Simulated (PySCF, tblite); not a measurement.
# C₃H₉BFP: geometry, infrared bands and NMR shifts

Wanted: the infrared bands and NMR shifts of C₃H₉BFP (`C/C([BH2-][PH3+])=C/F`), by calculation.

Programs: tblite 0.8.0 and PySCF 2.14.0, with density-fitted response routines of our own. Each step states its level of theory. These are calculated values for one molecule in the gas phase, unless marked as measured. Atoms count from 0, in the outputs and in this text.

**1. Starting geometry**

15 atoms, charge 0, multiplicity 1; geometry from: force field or distance geometry start.

Bonds of the start (Å): C0–C1 1.50, C1–B2 1.60, B2–P3 1.88, C1–C4 1.35, C4–F5 1.36, C0–H6 1.11, C0–H7 1.11, C0–H8 1.11, B2–H9 1.19, B2–H10 1.19, P3–H11 1.40, P3–H12 1.43, P3–H13 1.41, C4–H14 1.09.

**2. Relaxing the molecule with GFN2-xTB**

What the job is given:

```
{"job": {"kind": "relax", "xc": "GFN2-xTB", "basis": "xTB"}, "charge": 0, "multiplicity": 1}
C     -1.836900    -0.689100    -0.065500
C     -0.695800     0.283000    -0.125200
B      0.658400    -0.127500    -0.872600
P      2.044000    -0.418000     0.364600
C     -0.815900     1.479200     0.478700
F      0.187200     2.394900     0.436800
H     -2.094900    -0.912100     0.989300
H     -2.726700    -0.231100    -0.553400
H     -1.602900    -1.645000    -0.577000
H      0.962600     0.744300    -1.622800
H      0.487600    -1.121300    -1.512700
H      2.578600     0.804900     0.787700
H      1.530100    -1.112600     1.500500
H      3.058400    -1.198000    -0.235100
H     -1.738200     1.756400     0.985000
```

Run with:

```
$ OMP_NUM_THREADS=1 python probes_run.py task.json out
```

One launch serves the whole session: the jobs run in the order shown.

**Question.** This job is followed by: GFN2-xTB harmonic vibrations, gas phase; GIAO PBE0/pcSseg-1 NMR shielding, non-relativistic, gas phase. Predict these results of the whole session: strongest single infrared mode (GFN2-xTB); zero-point energy (GFN2-xTB); ¹³C shifts against TMS (PBE0/pcSseg-1); ¹H shifts against TMS (PBE0/pcSseg-1, means over atoms taken as alike); ¹¹B shifts against BF3·OEt2 (PBE0/pcSseg-1); ³¹P shifts against H3PO4 (PBE0/pcSseg-1); ¹⁹F shifts against CFCl3 (PBE0/pcSseg-1).

As calculated:

| quantity | value |
| --- | --- |
| strongest single infrared mode (GFN2-xTB) | 1007 cm⁻¹, 335 km/mol |
| zero-point energy (GFN2-xTB) | 69.0 kcal/mol |
| ¹³C shifts against TMS (PBE0/pcSseg-1) | 152.4, 135.0, 20.3 ppm |
| ¹H shifts against TMS (PBE0/pcSseg-1, means over atoms taken as alike) | 6.80, 3.93, 1.85, 1.71 ppm |
| ¹¹B shifts against BF3·OEt2 (PBE0/pcSseg-1) | -42.1 ppm |
| ³¹P shifts against H3PO4 (PBE0/pcSseg-1) | -165.5 ppm |
| ¹⁹F shifts against CFCl3 (PBE0/pcSseg-1) | -125.1 ppm |

**Reading.** Over 152 steps the energy fell by 0.829 eV; of the close pairs, B2–P3 changed most, 1.880 to 1.929 Å. All 39 modes are real, so the xTB geometry is a minimum. The strongest single mode, at 1007 cm⁻¹, is spread over several atoms, H10, H9, B2, H6 among them. GFN2-xTB is a fitted tight-binding method: band positions and strengths are rough. Its intensities can rank the bands wrongly. The most deshielded hydrogen is H14 (hydrogen on an alkene CH), at 6.80 ppm: attached to an sp2 carbon and in the plane of the double bond. At PBE0/pcSseg-1: The widest tensor belongs to C1: span 236 ppm, with a paramagnetic part of -209 ppm.

Wall-clock times with 15 atoms in the input: PBE0/pcSseg-1 NMR shielding in PySCF, 34 s, on one thread of Arm Neoverse N1. The hosts were shared, so the times are rough.
